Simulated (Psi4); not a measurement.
**AlGeNH4O (SMILES [NH2][GeH]1[O][AlH]1): TPSS/6-31G(d) (spherical functions)**

What is the vertical ionisation energy of AlGeNH4O at TPSS/6-31G* (spherical functions)? 

Program for the calculation: Psi4 1.11.

## 1. Starting point

The species is AlGeNH4O (8 atoms), meant as a singlet with charge 0. As SMILES, `[NH2][GeH]1[O][AlH]1`. The shape is that of a PBE0-D4/def2-TZVP optimisation. This is one conformer, not always the lowest.

Bond lengths: N1–Ge2 1.822 Å, Ge2–O3 1.896 Å, Ge2–Al4 2.331 Å, O3–Al4 1.699 Å, N1–H5 1.009 Å, N1–H6 1.008 Å, Ge2–H7 1.543 Å, Al4–H8 1.577 Å. Some angles: N1–Ge2–O3 114.7°, N1–Ge2–Al4 126.9°, O3–Ge2–Al4 46.0°, Ge2–O3–Al4 80.7°, Ge2–Al4–O3 53.4°, N1–Ge2–H7 103.9°, O3–Ge2–H7 108.8°, Al4–Ge2–H7 128.4°, Ge2–N1–H5 116.8°, Ge2–N1–H6 117.5°.

## 2. Energy and forces at TPSS/6-31G(d) (spherical functions)

The input, calc.inp:

```
memory 1600 mb

molecule {
  0 1
  N
  Ge 1 R2
  O 2 R3 1 A3
  Al 3 R4 2 A4 1 D4
  H 1 R5 2 A5 3 D5
  H 1 R6 5 A6 2 D6
  H 2 R7 1 A7 6 D7
  H 4 R8 3 A8 2 D8

  R2 = 1.821938
  R3 = 1.895724
  A3 = 114.68919
  R4 = 1.698618
  A4 = 80.66373
  D4 = -118.38144
  R5 = 1.009323
  A5 = 116.77169
  D5 = -82.86284
  R6 = 1.008043
  A6 = 110.6364
  D6 = -138.03046
  R7 = 1.542713
  A7 = 103.92794
  D7 = 170.9387
  R8 = 1.577325
  A8 = 138.13807
  D8 = 178.90689
  symmetry c1
}

set basis 6-31G*
set puream true
set e_convergence 1e-09
set d_convergence 1e-08
set scf_type pk
set dft_radial_points 99
set dft_spherical_points 590

E, wfn = gradient('tpss', return_wfn=True)
oeprop(wfn, 'MULLIKEN_CHARGES', 'DIPOLE', 'MAYER_INDICES', title='TPSS')
```

Started as:

```console
$ psi4 -i calc.inp -o calc.out -n 1
```

calc.out:

```text
[...]
  Running in c1 symmetry.
[...]
  Nuclear repulsion =  340.293310816257929
[...]
  Multiplicity = 1
[...]
  Nalpha       = 32
  Nbeta        = 32
[...]
    Number of basis functions: 86
[...]
   @RKS iter   1: -2449.68647261517299   -1.53545e+00   3.40324e-02 DIIS/ADIIS
[...]
   @RKS iter  14: -2451.54375899700108   -3.18323e-12   3.83124e-09 DIIS
[...]
    Orbital Energies [Eh]
    ---------------------
    Doubly Occupied:
       1A   -397.702039     2A    -55.638797     3A    -49.312731
       4A    -43.854088     5A    -43.852867     6A    -43.852541
       7A    -18.870831     8A    -14.099076     9A     -6.047985
      10A     -4.236665    11A     -4.233572    12A     -4.232539
      13A     -3.997932    14A     -2.571169    15A     -2.566393
      16A     -2.563342    17A     -1.094759    18A     -1.092813
      19A     -1.090507    20A     -1.088601    21A     -1.087683
      22A     -0.849729    23A     -0.779600    24A     -0.479119
      25A     -0.442408    26A     -0.371108    27A     -0.344469
      28A     -0.317817    29A     -0.296940    30A     -0.256796
      31A     -0.220103    32A     -0.190066
[...]
  @RKS Final Energy: -2451.54375899700108
   => Energetics <=
    Nuclear Repulsion Energy =            340.2933108162579288
    One-Electron Energy =               -4090.4861833156019202
    Two-Electron Energy =                1413.3916176745801749
    DFT Exchange-Correlation Energy =    -114.7425041722370764
    Empirical Dispersion Energy =           0.0000000000000000
    VV10 Nonlocal Energy =                  0.0000000000000000
    Total Energy =                      -2451.5437589970010777
[...]
  -Total Gradient:
     Atom            X                  Y                   Z
    ------   -----------------  -----------------  -----------------
       1        0.001085766737    -0.007623580860     0.001820470802
       2        0.003047611434    -0.010717481021    -0.001635181209
       3       -0.016500885218     0.018622538023     0.000224080550
       4        0.015427771942    -0.006866670688    -0.005859299124
       5       -0.008471213447     0.001400219383     0.003589758639
       6        0.006746593619     0.005153459191     0.003444833403
       7       -0.003090065468    -0.001179385064    -0.000081498630
       8        0.001701937237     0.001211993207    -0.001484754219
[...]
 Multipole Moments:
 ------------------------------------------------------------------------------------
     Multipole            Electronic (a.u.)      Nuclear  (a.u.)        Total (a.u.)
 ------------------------------------------------------------------------------------
 L = 1.  Multiply by 2.5417464519 to convert [e a0] to [Debye]
 Dipole X            :          1.2503454           -1.7013434           -0.4509980
 Dipole Y            :          3.3929419           -3.3526845            0.0402573
 Dipole Z            :          1.7629473           -1.9337371           -0.1707898
 Magnitude           :                                                    0.4839308
[...]
  Mulliken Charges: (a.u.)
   Center  Symbol    Alpha    Beta     Spin     Total
       1     N     3.88302  3.88302  0.00000 -0.76604
       2    GE    15.86084 15.86084  0.00000  0.27832
       3     O     4.28091  4.28091  0.00000 -0.56183
       4    AL     6.27561  6.27561  0.00000  0.44879
       5     H     0.33313  0.33313  0.00000  0.33374
       6     H     0.33594  0.33594  0.00000  0.32813
       7     H     0.49233  0.49233  0.00000  0.01533
       8     H     0.53822  0.53822  0.00000 -0.07644
   Total alpha = 32.00000, Total beta = 32.00000, Total charge =  0.00000
[...]
```

It took 79 s on 1 thread of Intel Xeon Platinum 8259CL at 2.50GHz (Skylake/Cascade Lake), shared host; peak memory 1 GiB.

## 3. The doublet cation: the energy at UTPSS/6-31G(d) (spherical functions)

The input, calc.in:

```
memory 1.6 GB

molecule {
  1 2
  N
  Ge 1 R2
  O 2 R3 1 A3
  Al 3 R4 2 A4 1 D4
  H 1 R5 2 A5 3 D5
  H 1 R6 5 A6 2 D6
  H 2 R7 1 A7 6 D7
  H 4 R8 3 A8 2 D8

  R2 = 1.821938
  R3 = 1.895724
  A3 = 114.68919
  R4 = 1.698618
  A4 = 80.66373
  D4 = -118.38144
  R5 = 1.009323
  A5 = 116.77169
  D5 = -82.86284
  R6 = 1.008043
  A6 = 110.6364
  D6 = -138.03046
  R7 = 1.542713
  A7 = 103.92794
  D7 = 170.9387
  R8 = 1.577325
  A8 = 138.13807
  D8 = 178.90689
  symmetry c1
}

set {
  basis                6-31G*
  reference            uks
  puream               true
  e_convergence        1e-09
  d_convergence        1e-08
  scf_type             pk
  dft_radial_points    99
  dft_spherical_points 590
  maxiter              100
}

e_tot, wfn = energy('tpss', return_wfn=True)
oeprop(wfn, 'MAYER_INDICES', 'DIPOLE', 'LOWDIN_CHARGES')
```

Started as:

```console
$ psi4 -n 1 calc.in calc.out
```

calc.out:

```text
[...]
  Running in c1 symmetry.
[...]
  Nuclear repulsion =  340.293310816257929
[...]
  Multiplicity = 2
[...]
  Nalpha       = 32
  Nbeta        = 31
[...]
    Number of basis functions: 86
[...]
   @UKS iter   1: -2449.64445284338899   -1.49343e+00   3.31097e-02 ADIIS/DIIS
[...]
   @UKS iter  18: -2451.24813810247042   -1.81899e-12   1.66350e-09 DIIS
[...]
   @S^2 Observed:                7.538962254E-01
[...]
    Orbital Energies [Eh]
    ---------------------
    Alpha Occupied:
       1A   -397.940519     2A    -55.877054     3A    -49.551273
       4A    -44.093153     5A    -44.091258     6A    -44.090854
       7A    -19.134166     8A    -14.323178     9A     -6.286259
      10A     -4.475507    11A     -4.472056    12A     -4.470040
      13A     -4.234193    14A     -2.806964    15A     -2.804200
      16A     -2.798750    17A     -1.333094    18A     -1.331347
      19A     -1.328731    20A     -1.327301    21A     -1.326256
      22A     -1.107884    23A     -0.996527    24A     -0.709704
      25A     -0.651684    26A     -0.599232    27A     -0.573431
      28A     -0.545466    29A     -0.519353    30A     -0.490912
      31A     -0.450582    32A     -0.438731
[...]
  @UKS Final Energy: -2451.24813810247042
   => Energetics <=
    Nuclear Repulsion Energy =            340.2933108162579288
    One-Electron Energy =               -4075.5976040625710084
    Two-Electron Energy =                1398.4929569417008679
    DFT Exchange-Correlation Energy =    -114.4368017978583083
    Empirical Dispersion Energy =           0.0000000000000000
    VV10 Nonlocal Energy =                  0.0000000000000000
    Total Energy =                      -2451.2481381024704206
[...]
 Multipole Moments:
 ------------------------------------------------------------------------------------
     Multipole            Electronic (a.u.)      Nuclear  (a.u.)        Total (a.u.)
 ------------------------------------------------------------------------------------
 L = 1.  Multiply by 2.5417464519 to convert [e a0] to [Debye]
 Dipole X            :          0.6765832           -1.7013434           -1.0247602
 Dipole Y            :          3.2985139           -3.3526845           -0.0541706
 Dipole Z            :          2.0536622           -1.9337371            0.1199250
 Magnitude           :                                                    1.0331747
[...]
```

Run time: 2 min. Hardware: 1 thread of Intel Xeon Platinum 8259CL at 2.50GHz (Skylake/Cascade Lake), shared host; peak memory 1 GiB.

## 4. Results

At TPSS/6-31G* (spherical functions):

| quantity | value |
| --- | --- |
| singlet AlGeNH4O: total energy | -2451.54376 Eh |
| singlet AlGeNH4O: dipole moment | 1.23 D |
| singlet AlGeNH4O: HOMO energy | -5.17 eV |
| singlet AlGeNH4O: LUMO energy | -1.81 eV |
| singlet AlGeNH4O: HOMO–LUMO gap | 3.37 eV |
| singlet AlGeNH4O: largest force on an atom | 1.279 eV/Å |
| doublet cation: total energy | -2451.24814 Eh |
| doublet cation: HOMO energy (highest over α and β) | -11.64 eV |
| doublet cation: LUMO energy (lowest over α and β) | -10.92 eV |
| doublet cation: ⟨S²⟩ | 0.754 |
| vertical ionisation energy (to the doublet cation) | 8.044 eV |

The vertical ionisation energy comes to 8.04 eV (186 kcal/mol). The largest force (singlet AlGeNH4O) is 1.28 eV/Å: the shape isn't a stationary point for this species at this level. The negative HOMO energy of the first species, 5.17 eV, lies 2.87 eV below that difference.
